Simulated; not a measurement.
# Cu2Mo: what a guessed cell relaxes into, part 2 of 2

Where does this trial cell of Cu2Mo go when cell and atoms are let free?

DFT PBE, scalar-relativistic, plane waves, PAW.

### 5 Full relaxation

The end of the coarse run is made exact in the group found at a tolerance of 0.06 Å and reduced to its primitive cell.

Input file input.yaml:

```yaml
crystal:
  lattice:
    - [0.0, 2.81339956, 2.81339956]
    - [2.81339956, 0.0, 2.81339956]
    - [2.81339956, 2.81339956, 0.0]
  atoms:
    - { symbol: Cu, position: [0.75, 0.75, 0.75] }
    - { symbol: Cu, position: [0.0, 0.0, 0.0] }
    - { symbol: Mo, position: [0.25, 0.25, 0.25] }
basis:
  ecutwfc: 420
kpoints:
  mp_grid: { grid: [14, 14, 14] }
hamiltonian:
  xc: pbe
scf:
  occupations: { method: gaussian, width: 0.1 }
output:
  forces: true
  stress: true
  eigenvalues: true
  write_density: true
  write_potential: true
  elf: true
  volumetric_format: npy
relax:
  adjacent_minimum: "off"
  f_tol: 0.01
  max_steps: 80
  cell: { stress_tol: 0.05 }
```

Command:

```sh
> dft run input.yaml --threads 1 --pin off --max-ram 2560MiB --backend cpu --events-out ev --progress --plain --runs-dir out
```

The program printed:

```text
Warning: RAYON_NUM_THREADS=1 ignored (pool sized by the plan → 1); use --threads N
Engine: dft, x86_64-unknown-linux-gnu
Pseudopotentials: kind: paw
Pseudopotential: Cu, paw, valence charge 19, recommended cutoff 420 eV (normal), Cu.paw
Pseudopotential: Mo, paw, valence charge 14, recommended cutoff 420 eV (normal), Mo.paw
Functional definition: PBE
  parameter kappa = 0.804
  parameter beta = 0.06672455060314922
  exchange = pbe_x(kappa = kappa, mu = beta*pi^2/3)
  correlation = pbe_c(beta = beta)
Crystal: 3 atoms, lattice volume = 44.537 Å³
Basis set: ecut = 420 eV, 893 PW (Γ), exchange–correlation on 54×54×54 points (8 copies of the dense FFT grid, shifted against one another)
Bands: 32, of which v1, the nominal top of the filled ones, is band 26 counted from 1 (25 counted from 0)
Symmetry: 24 space group operations
Space group: F-43m (ITA 216), of the structure as read, at distance tolerance 3.5e-5 Å
k-points: 104 of 2744 (time reversal used)
Non-local potential: Cu, projectors of the file, l = 0: 3, l = 1: 2, l = 2: 3, l = 3: 1
Non-local potential: Mo, projectors of the file, l = 0: 3, l = 1: 2, l = 2: 2, l = 3: 1
PAW form: soft (Blöchl's): semilocal exchange-correlation on the pseudo side does not see the compensation charge
PAW one-centre angular grid: Cu, 590 points (default); XC on 64 Gauss nodes
PAW one-centre angular grid: Mo, 590 points (default); XC on 64 Gauss nodes
Initial density: superposition of atomic densities (neutral atoms: chi_scale 0, normalization atom), corrected by the library's trained network
Initial wavefunctions: pseudopotential atomic-orbital guess
Functional: x = pbe(κ = 0.804, μ = 0.2195149727645171), c = pbe(β = 0.06672455060314922)
SCF iter   1: F=—  HF=-18204.192190 eV  |F-HF|=—  |Δ(HF+E_count)|=         —  Δρ=1.54e-2  dr2=9.52e-2  ethr=1.77e-3  ⟨swp⟩=5.6  Hψ=11560  notcnv=0
preconditioner: auto → Kerker (q_TF=auto, 2.800 Å⁻¹)  [metal: Δε(μ)=0.076 eV  Ē_g=6.950 eV  σ=0.100 eV  W_gap=0.38  n_scr=14 (ndim 8)  ℏωp=29.4 eV  f_vac=0.013  D(μ)=0.50/eV (n_scr^D=0)]
SCF iter   2: F=—  HF=-18204.193714 eV  |F-HF|=—  |Δ(HF+E_count)|=   1.52e-3  Δρ=1.60e-2  dr2=6.65e-2  ethr=1.83e-4  ⟨swp⟩=2.0  Hψ=6077  notcnv=0  defer=92
SCF iter   3: F=—  HF=-18204.180901 eV  |F-HF|=—  |Δ(HF+E_count)|=   1.28e-2  Δρ=3.68e-3  dr2=9.80e-3  ethr=1.28e-4  ⟨swp⟩=2.0  Hψ=5127  notcnv=0  defer=92
SCF iter   4: F=—  HF=-18204.178833 eV  |F-HF|=—  |Δ(HF+E_count)|=   2.07e-3  Δρ=2.01e-3  dr2=2.53e-3  ethr=1.88e-5  ⟨swp⟩=1.5  Hψ=3685  notcnv=0  defer=92
SCF iter   5: F=—  HF=-18204.178850 eV  |F-HF|=—  |Δ(HF+E_count)|=   1.72e-5  Δρ=2.85e-3  dr2=2.50e-3  ethr=4.87e-6  ⟨swp⟩=2.0  Hψ=4530  notcnv=0  defer=92
SCF iter   6: F=—  HF=-18204.178590 eV  |F-HF|=—  |Δ(HF+E_count)|=   2.60e-4  Δρ=1.31e-3  dr2=6.35e-4  ethr=4.81e-6  ⟨swp⟩=2.1  Hψ=4578  notcnv=0  defer=87
SCF iter   7: F=—  HF=-18204.178517 eV  |F-HF|=—  |Δ(HF+E_count)|=   7.30e-5  Δρ=6.10e-4  dr2=1.12e-4  ethr=1.22e-6  ⟨swp⟩=2.0  Hψ=4291  notcnv=0  defer=86
SCF iter   8: F=—  HF=-18204.178523 eV  |F-HF|=—  |Δ(HF+E_count)|=   6.08e-6  Δρ=3.00e-4  dr2=2.67e-5  ethr=2.16e-7  ⟨swp⟩=1.1  Hψ=3284  notcnv=0  defer=86
SCF iter   9: F=—  HF=-18204.178518 eV  |F-HF|=—  |Δ(HF+E_count)|=   4.50e-6  Δρ=4.03e-5  dr2=6.90e-7  ethr=5.13e-8  ⟨swp⟩=2.3  Hψ=4267  notcnv=0  defer=86
SCF iter  10: F=—  HF=-18204.178518 eV  |F-HF|=—  |Δ(HF+E_count)|=   7.29e-8  Δρ=2.81e-5  dr2=2.80e-7  ethr=1.33e-9  ⟨swp⟩=2.1  Hψ=4530  notcnv=0  defer=86
SCF iter  11: F=-18204.178518 eV  HF=-18204.178518 eV  |F-HF|=3.68e-9  |Δ(HF+E_count)|=   3.54e-8  Δρ=5.32e-6  dr2=9.66e-9  ethr=1.92e-10  ⟨swp⟩=10.4  Hψ=22116  notcnv=0
SCF 1 converged in 11 iterations: F = -18204.178518 eV  dr2 = 9.66e-9
relax step   1: F+E_penalty+E_count = -18204.17851819 eV  Δ(F+E_penalty+E_count) = +0.000e0 eV  max|allowed force component| = 2.429e-16 eV/Å  Δτ_max = 0.0000 Å  P = +0.388 GPa  Ω = 44.537 Å³  (11 SCF iters, dr2 threshold 1.00e-7 eV, accepted)
Crystal: 3 atoms, lattice volume = 44.630 Å³
Initial density: handed on by an earlier stage of this run
Initial wavefunctions: those handed on with the density
iter 1 solved again at ethr=3.99e-7 eV; its pass at ethr=3.10e-3 eV (dr2=2.08e-4 eV) is discarded
SCF iter   1: F=—  HF=-18204.178640 eV  |F-HF|=—  |Δ(HF+E_count)|=         —  Δρ=8.34e-4  dr2=2.19e-4  ethr=3.99e-7  ⟨swp⟩=2.3  Hψ=12475  notcnv=0
preconditioner: auto → Kerker (q_TF=auto, 2.799 Å⁻¹)  [metal: Δε(μ)=0.063 eV  Ē_g=6.958 eV  σ=0.100 eV  W_gap=0.31  n_scr=14 (ndim 8)  ℏωp=29.4 eV  f_vac=0.006  D(μ)=0.57/eV (n_scr^D=0)]
SCF iter   2: F=—  HF=-18204.178612 eV  |F-HF|=—  |Δ(HF+E_count)|=   2.81e-5  Δρ=1.60e-4  dr2=1.10e-5  ethr=3.99e-7  ⟨swp⟩=2.1  Hψ=3841  notcnv=0
SCF iter   3: F=—  HF=-18204.178609 eV  |F-HF|=—  |Δ(HF+E_count)|=   3.75e-6  Δρ=1.06e-4  dr2=4.91e-6  ethr=2.12e-8  ⟨swp⟩=2.1  Hψ=4073  notcnv=0
iter 4 did not close the SCF: its close was put off for the readings that it lacked (scf_convergence_deferred on its scf_iter line)
SCF iter   4: F=-18204.178608 eV  HF=-18204.178608 eV  |F-HF|=8.97e-8  |Δ(HF+E_count)|=   5.38e-7  Δρ=2.65e-5  dr2=1.95e-7  ethr=9.44e-9  ⟨swp⟩=2.0  Hψ=4251  notcnv=0
iter 5 did not close the SCF: its close was put off for the readings that it lacked (scf_convergence_deferred on its scf_iter line)
SCF iter   5: F=-18204.178608 eV  HF=-18204.178608 eV  |F-HF|=8.85e-8  |Δ(HF+E_count)|=   1.92e-7  Δρ=1.46e-5  dr2=7.85e-8  ethr=3.75e-10  ⟨swp⟩=2.0  Hψ=6013  notcnv=0
SCF iter   6: F=-18204.178608 eV  HF=-18204.178608 eV  |F-HF|=2.92e-9  |Δ(HF+E_count)|=   1.39e-8  Δρ=3.86e-6  dr2=1.11e-8  ethr=1.51e-10  ⟨swp⟩=5.8  Hψ=19798  notcnv=0
SCF 2 converged in 6 iterations: F = -18204.178608 eV  dr2 = 1.11e-8
relax step   2: F+E_penalty+E_count = -18204.17860817 eV  Δ(F+E_penalty+E_count) = -8.998e-5 eV  max|allowed force component| = 8.288e-17 eV/Å  Δτ_max = 0.0000 Å  P = +0.061 GPa  Ω = 44.630 Å³  energy of the carried Pulay correction = -4.006e-5 eV  (6 SCF iters, dr2 threshold 3.00e-7 eV, accepted)
Crystal: 3 atoms, lattice volume = 44.648 Å³
iter 1 solved again at ethr=1.38e-8 eV; its pass at ethr=3.10e-3 eV (dr2=7.16e-6 eV) is discarded
SCF iter   1: F=—  HF=-18204.178605 eV  |F-HF|=—  |Δ(HF+E_count)|=         —  Δρ=1.55e-4  dr2=7.57e-6  ethr=1.38e-8  ⟨swp⟩=2.3  Hψ=12468  notcnv=0
preconditioner: auto → Kerker (q_TF=auto, 2.799 Å⁻¹)  [metal: Δε(μ)=0.064 eV  Ē_g=6.952 eV  σ=0.100 eV  W_gap=0.32  n_scr=14 (ndim 8)  ℏωp=29.4 eV  f_vac=0.006  D(μ)=0.57/eV (n_scr^D=0)]
SCF iter   2: F=—  HF=-18204.178604 eV  |F-HF|=—  |Δ(HF+E_count)|=   7.45e-7  Δρ=3.11e-5  dr2=4.33e-7  ethr=1.38e-8  ⟨swp⟩=2.2  Hψ=3933  notcnv=0
SCF iter   3: F=—  HF=-18204.178604 eV  |F-HF|=—  |Δ(HF+E_count)|=   1.43e-7  Δρ=2.08e-5  dr2=1.98e-7  ethr=8.33e-10  ⟨swp⟩=2.3  Hψ=4234  notcnv=0
SCF iter   4: F=—  HF=-18204.178604 eV  |F-HF|=—  |Δ(HF+E_count)|=   2.53e-8  Δρ=5.53e-6  dr2=1.17e-8  ethr=3.81e-10  ⟨swp⟩=2.1  Hψ=4113  notcnv=0
iter 5 did not close the SCF: its close was put off for the readings that it lacked (scf_convergence_deferred on its scf_iter line)
SCF iter   5: F=-18204.178604 eV  HF=-18204.178604 eV  |F-HF|=3.52e-9  |Δ(HF+E_count)|=   5.66e-9  Δρ=2.93e-6  dr2=3.75e-9  ethr=2.24e-11  ⟨swp⟩=2.0  Hψ=4777  notcnv=0
SCF iter   6: F=-18204.178604 eV  HF=-18204.178604 eV  |F-HF|=2.76e-10  |Δ(HF+E_count)|=  6.00e-10  Δρ=1.06e-6  dr2=7.16e-10  ethr=7.22e-12  ⟨swp⟩=5.2  Hψ=17656  notcnv=0
SCF 3 converged in 6 iterations: F = -18204.178604 eV  dr2 = 7.16e-10
relax step   3: F+E_penalty+E_count = -18204.17860404 eV  Δ(F+E_penalty+E_count) = +4.127e-6 eV  max|allowed force component| = 1.677e-16 eV/Å  Δτ_max = 0.0000 Å  P = +0.000 GPa  Ω = 44.648 Å³  energy of the carried Pulay correction = -4.748e-5 eV  (6 SCF iters, dr2 threshold 9.17e-9 eV, accepted)
Initial wavefunctions: pseudopotential atomic-orbital guess (no wavefunctions were taken with the density)
iter 1 solved again at ethr=6.01e-8 eV; its pass at ethr=3.10e-3 eV (dr2=3.13e-5 eV) is discarded
SCF iter   1: F=—  HF=-18204.178660 eV  |F-HF|=—  |Δ(HF+E_count)|=         —  Δρ=5.67e-6  dr2=2.55e-9  ethr=6.01e-8  ⟨swp⟩=3.2  Hψ=20637  notcnv=0
eigensolver tolerance schedule: the retry pair's looser diagonalisation over-reported the residual by 12274.16 of it (diagonalisation noise at 0.31 of the residual, at the tolerance the schedule requests for it); recorded, not acted on — ethr = c·dr2/N_el stays at c = 1.0e-1
preconditioner: auto → Kerker (q_TF=auto, 2.799 Å⁻¹)  [metal: Δε(μ)=0.064 eV  Ē_g=6.951 eV  σ=0.100 eV  W_gap=0.32  n_scr=14 (ndim 8)  ℏωp=29.4 eV  f_vac=0.006  D(μ)=0.57/eV (n_scr^D=0)]
SCF iter   2: F=—  HF=-18204.178656 eV  |F-HF|=—  |Δ(HF+E_count)|=   3.36e-6  Δρ=3.83e-6  dr2=3.60e-9  ethr=4.90e-12  ⟨swp⟩=3.0  Hψ=8217  notcnv=0
SCF iter   3: F=—  HF=-18204.178656 eV  |F-HF|=—  |Δ(HF+E_count)|=  2.69e-10  Δρ=1.35e-6  dr2=6.58e-10  ethr=4.90e-12  ⟨swp⟩=1.0  Hψ=3328  notcnv=0
SCF iter   4: F=—  HF=-18204.178656 eV  |F-HF|=—  |Δ(HF+E_count)|=  1.16e-10  Δρ=2.87e-7  dr2=7.06e-11  ethr=1.27e-12  ⟨swp⟩=2.0  Hψ=4698  notcnv=0
iter 5 did not close the SCF: its close was put off for the readings that it lacked (scf_convergence_deferred on its scf_iter line)
SCF iter   5: F=-18204.178656 eV  HF=-18204.178656 eV  |F-HF|=1.46e-11  |Δ(HF+E_count)|=    0.00e0  Δρ=2.26e-7  dr2=2.86e-11  ethr=1.00e-12  ⟨swp⟩=1.0  Hψ=3328  notcnv=0
SCF iter   6: F=-18204.178656 eV  HF=-18204.178656 eV  |F-HF|=1.09e-11  |Δ(HF+E_count)|=  3.64e-12  Δρ=1.54e-7  dr2=8.03e-12  ethr=1.00e-12  ⟨swp⟩=4.0  Hψ=14174  notcnv=0
SCF 4 converged in 6 iterations: F = -18204.178656 eV  dr2 = 8.03e-12
relax step   4: F+E_penalty+E_count = -18204.17865617 eV  Δ(F+E_penalty+E_count) = -5.213e-5 eV  max|allowed force component| = 1.530e-16 eV/Å  Δτ_max = 0.0000 Å  P = -0.001 GPa  Ω = 44.648 Å³  stress off target by 8.56e-4 GPa  SCF on the basis re-selected at this cell (its energy is not comparable with the rows above)  (6 SCF iters)
basis re-selected at this cell: Δ(F+E_penalty+E_count) = -5.213e-5 eV, ΔP = -0.001 GPa vs the last step (what re-selecting the basis moved, of the pressure what is left beyond the Pulay correction that the steps carried, after the strain that the cell walked since its last selection, with what the two solves' SCF thresholds leave and, on support functions, any second-order correction that the steps lacked; it is no measure of the basis error at this ecutwfc). This SCF's stress stands 8.56e-4 GPa from its target on what of the cell is left free (relax.cell.stress_tol is 5.00e-2 GPa) and its largest allowed force component is 1.53e-16 eV/Å (relax.f_tol is 1.00e-2 eV/Å): within both
SCF converged after 6 iterations
Free energy (F): -18204.178656 eV
Harris-Foulkes:  -18204.178656 eV  (|F-HF|=1.09e-11)
Internal energy: -18204.175820 eV  (E = F + TS)
E sigma→0 (E₀):  -18204.177238 eV
Entropy (-TS):   -0.002836 eV (-0.945 meV/atom)
Fermi energy:    15.776261 eV
--- Per-component energies (eV) ---
  E_band       = -906.421559
  E_kinetic    = 1036.976253
  E_local      = -10361.509420  (includes V_loc(G=0)·N_el)
  E_nonlocal   = 907.826802
  E_hartree    = 4496.036406
  E_xc         = -362.371673
  E_vxc        = -459.813409  (∫ρ·V_xc dr)
  E_paw        = -6513.136748  (= ΣΔE_a)
  E_vpaw       = -1021.975233  (= ΣTr[D̂ρ^β])
  E_aug_tail   = 0.000661  (compensation charges beyond the density's cutoff)
  E_ewald      = -7407.998102
  E_smearing   = -0.002836  (= −TS)
  E_closure    = 0.000000  (closes the sum)
  Σ components = -18204.178656   (vs F -18204.178656, Δ=0.00e0)
--- Forces (eV/Å), atoms counted from 1 ---
  atom   1  Cu     0.00000000    -0.00000000    -0.00000000
  atom   2  Cu    -0.00000000    -0.00000000    -0.00000000
  atom   3  Mo     0.00000000     0.00000000     0.00000000
  max |Σ_I F_I| component: 1.51e-16 eV/Å
--- Stress (GPa, compression-positive) ---
       -0.000856      -0.000000      -0.000000
       -0.000000      -0.000856      -0.000000
       -0.000000      -0.000000      -0.000856
  P = ⅓ Tr σ = -0.0009 GPa (-0.009 kbar)
--- Band table (eV; the first three rows and the last of 104) ---
  k-point 0: bands = ["-98.0675", "-96.8507", "-55.4092", "-55.4092", "-55.4092", "-54.2110", "-54.2110", "-54.2110", "-45.5221", "-19.5752", "-19.5752", "-19.5752", "7.7816", "10.9342", "10.9342", "11.5296", "11.5296", "11.5296", "12.1752", "12.1752", "12.1752", "13.2728", "13.2728", "15.4178", "15.4178", "15.4178", "16.6924", "16.6924", "22.7143", "22.7143", "22.7143", "23.9719"]
  k-point 1: bands = ["-98.0675", "-96.8507", "-55.4092", "-55.4092", "-55.4092", "-54.2110", "-54.2110", "-54.2110", "-45.5219", "-19.5770", "-19.5754", "-19.5754", "7.8638", "10.9516", "10.9516", "11.4983", "11.5195", "11.5195", "12.2052", "12.2101", "12.2101", "13.2727", "13.2727", "15.3238", "15.3988", "15.3988", "16.6303", "16.6303", "22.3087", "22.8149", "22.8149", "24.0606"]
  k-point 2: bands = ["-98.0675", "-96.8507", "-55.4093", "-55.4092", "-55.4092", "-54.2111", "-54.2110", "-54.2110", "-45.5214", "-19.5821", "-19.5762", "-19.5762", "8.1057", "11.0027", "11.0027", "11.4302", "11.4942", "11.4942", "12.2685", "12.3055", "12.3055", "13.2725", "13.2725", "15.0646", "15.3316", "15.3316", "16.4813", "16.4813", "21.3611", "23.0710", "23.0710", "24.1831"]
  k-point 103: bands = ["-98.0674", "-96.8508", "-55.4103", "-55.4097", "-55.4088", "-54.2117", "-54.2107", "-54.2106", "-45.5178", "-19.6019", "-19.5951", "-19.5877", "10.4806", "11.0000", "11.1857", "11.2347", "11.4784", "11.9086", "12.4682", "12.8411", "12.9542", "13.2569", "13.5274", "14.0120", "14.1865", "15.5716", "16.5350", "16.5652", "17.5289", "17.8159", "18.9648", "26.2691"]
--- Relaxed structure (3 steps of the walk, 3 accepted, 1 SCFs on fresh bases) ---
  F+E_penalty+E_count = -18204.17865617 eV   max|allowed force component| = 1.530e-16 eV/Å   (the final SCF, on the basis selected at the relaxed cell)
  cell:  # Å, volume = 44.6477 Å³
    - [3.4075300469989263e-34, 2.8157208617372365, 2.8157208617372365]
    - [2.8157208617372365, 9.012439283184074e-34, 2.8157208617372365]
    - [2.8157208617372365, 2.8157208617372365, 1.7833802115134564e-33]
  atoms:
    - { symbol: Cu, position: [0.75, 0.75, 0.75] }
    - { symbol: Cu, position: [-2.1630072493945945e-35, 1.4000123844982584e-34, -2.5908548371869296e-35] }
    - { symbol: Mo, position: [0.25, 0.25, 0.25] }
```

Run time: 69 s. Hardware: 1 thread of AMD EPYC 7R43 (Zen 3), shared host; peak memory 0.5 GiB.

Step by step:

| step | E - E(step 1) (eV/cell) | largest force component (eV/Å) | pressure (GPa) | volume (Å³) |
| --- | --- | --- | --- | --- |
| 1 | 0.0000 | 0.0000 | 0.39 | 44.54 |
| 2 | -0.0001 | 0.0000 | 0.06 | 44.63 |
| 3 | -0.0001 | 0.0000 | 0.00 | 44.65 |
| 4 | -0.0001 | 0.0000 | 0.00 | 44.65 |

Step 1 is the start. Step 4 repeats the geometry before it on a plane-wave basis chosen anew for that cell, so its energy need not be comparable with the rows above.

Lengths and angles in the start's conventional setting:

|  | before | after | change |
| --- | --- | --- | --- |
| a (Å) | 5.627 | 5.631 | +0.1 % |
| b (Å) | 5.627 | 5.631 | +0.1 % |
| c (Å) | 5.627 | 5.631 | +0.1 % |
| volume (Å³/atom) | 14.85 | 14.88 | +0.2 % |
| shortest distance (Å) | 2.436 | 2.438 | +0.1 % |
| space group (0.01 Å) | F-43m | F-43m | same |

The run keeps the 24 symmetry operations of the start, so it could not have lowered the symmetry.

The maps below are laid out on this run's own conventional cell (a, b, c = 5.631, 5.631, 5.631 Å).

Density in a lattice plane of the grid's cell (edges 5.63 and 5.63 Å, at 0.250 of the third edge), which holds Cu and Mo.

Ten even steps from ' ' (0.16 e/Å³) to '@' (69.88 e/Å³):
```
                                                
                                                
                                                
                                  --==--        
                                ..++@@++..      
                                  --==--        
                                                
                                                
                                                
                                                
                                                
                                                
                                                
          --==--                                
        ..++@@++..                              
          --==--                                
                                                
                                                
                                                
                                                
```
Columns run along the first of these edges and rows up along the second, over one cell in 24 and 20 even steps from the bottom left corner. Atoms in the plane (fractional): Cu at (0.25, 0.25), Cu at (0.75, 0.75), Mo at (0.25, 0.75), Mo at (0.75, 0.25).

ELF in the same plane.

Ten even steps from '0' (0.18) to '9' (0.93):
```
211000000011221110001112
210013431001211000000011
100257775200110001110001
101576467510110015751001
102664046620110038983001
101576467510110015751001
100257775200110001110001
210013431001211000000011
211000000011221110001112
222111111122222111111122
221110001112211000000011
211000000011210013431001
110001110001100257775200
110015751001101576467510
110038983001102664046620
110015751001101576467510
110001110001100257775200
211000000011210013431001
221110001112211000000011
222111111122222111111122
```
Columns run along the first of these edges and rows up along the second, over one cell in 24 and 20 even steps from the bottom left corner. Atoms in the plane (fractional): Cu at (0.25, 0.25), Cu at (0.75, 0.75), Mo at (0.25, 0.75), Mo at (0.75, 0.25).

Both are smooth fields of the valence electrons: close to the nuclei they are not physical.

### 6 Changed: n_extra_bands 8

Input file input.yaml:

```yaml
crystal:
  lattice:
    - [0.0, 2.8157208617, 2.8157208617]
    - [2.8157208617, 0.0, 2.8157208617]
    - [2.8157208617, 2.8157208617, 0.0]
  atoms:
    - { symbol: Cu, position: [0.75, 0.75, 0.75] }
    - { symbol: Cu, position: [0.0, 0.0, 0.0] }
    - { symbol: Mo, position: [0.25, 0.25, 0.25] }
basis:
  ecutwfc: 420
kpoints:
  mp_grid: { grid: [14, 14, 14] }
hamiltonian:
  xc: pbe
scf:
  occupations: { method: gaussian, width: 0.1 }
  n_extra_bands: 8
output:
  forces: true
  eigenvalues: true
  stress: true
```

Command:

```sh
> dft run input.yaml --threads 1 --pin off --max-ram 2560MiB --backend cpu --events-out ev --progress --plain --runs-dir out
```

The program printed, shortened:

```text
Warning: RAYON_NUM_THREADS=1 ignored (pool sized by the plan → 1); use --threads N
scf.n_extra_bands = 8 over 26 filled bands (N_el = 52.0): the run solves 34 bands
[...]
[... 4 set-up lines as earlier in the session ...]
[...]
Crystal: 3 atoms, lattice volume = 44.648 Å³
Basis set: ecut = 420 eV, 893 PW (Γ), exchange–correlation on 54×54×54 points (8 copies of the dense FFT grid, shifted against one another)
Bands: 34, of which v1, the nominal top of the filled ones, is band 26 counted from 1 (25 counted from 0)
[... 2 set-up lines as earlier in the session ...]
k-points: 104 of 2744 (time reversal used)
[...]
SCF iter   1: F=—  HF=-18204.192403 eV  |F-HF|=—  |Δ(HF+E_count)|=         —  Δρ=1.54e-2  dr2=9.52e-2  ethr=1.77e-3  ⟨swp⟩=5.7  Hψ=12616  notcnv=0  defer=40
[...]
SCF iter  11: F=-18204.178656 eV  HF=-18204.178656 eV  |F-HF|=3.59e-9  |Δ(HF+E_count)|=   3.53e-8  Δρ=5.17e-6  dr2=9.17e-9  ethr=1.92e-10  ⟨swp⟩=7.2  Hψ=14441  notcnv=0
[...]
SCF converged after 11 iterations
Free energy (F): -18204.178656 eV
[...]
E sigma→0 (E₀):  -18204.177238 eV
Entropy (-TS):   -0.002836 eV (-0.945 meV/atom)
Fermi energy:    15.776274 eV
[...]
--- Forces (eV/Å), atoms counted from 1 ---
  atom   1  Cu     0.00000000    -0.00000000    -0.00000000
  atom   2  Cu     0.00000000    -0.00000000    -0.00000000
  atom   3  Mo    -0.00000000     0.00000000    -0.00000000
[...]
--- Stress (GPa, compression-positive) ---
       -0.000654       0.000000      -0.000000
       -0.000000      -0.000654       0.000000
       -0.000000       0.000000      -0.000654
  P = ⅓ Tr σ = -0.0007 GPa (-0.007 kbar)
--- Band table (eV; the first three rows and the last of 104) ---
[...]
```

It took 21 s on 1 thread of AMD EPYC 7R43 (Zen 3), shared host; peak memory 0.48 GiB.

```tsv
run	ending	energy change	pressure (GPa)	gap (eV)	force (eV/Å)	cycles	time
step 5	converged	0	0.0	0.00	0.00	-	69 s
variant	converged	0.0 meV/atom	0.0	0.00	0.00	11	21 s
```

The changed band count doesn't alter the result here (within 0.5 meV/atom).

### 7 Summary of results

This closing draws on all 2 parts.

```
                              quantity                                                                      value
symmetry at the end (tolerance 0.05 Å)                                                space group F-43m (No. 216)
                     conventional cell  a = 5.631 Å, b = 5.631 Å, c = 5.631 Å, α = 90.00°, β = 90.00°, γ = 90.00°
                                volume                                                              14.88 Å³/atom
              energy over the elements                                                              +0.73 eV/atom
                       gap on the mesh                                                               none (metal)
```

The space group F-43m (No. 216) is kept, at nearly the size of the first guess. With a positive formation energy it can't be a ground state. No finished test with a distortion of lower symmetry is shown, so the end may be a saddle point. Other magnetic orders were not searched.
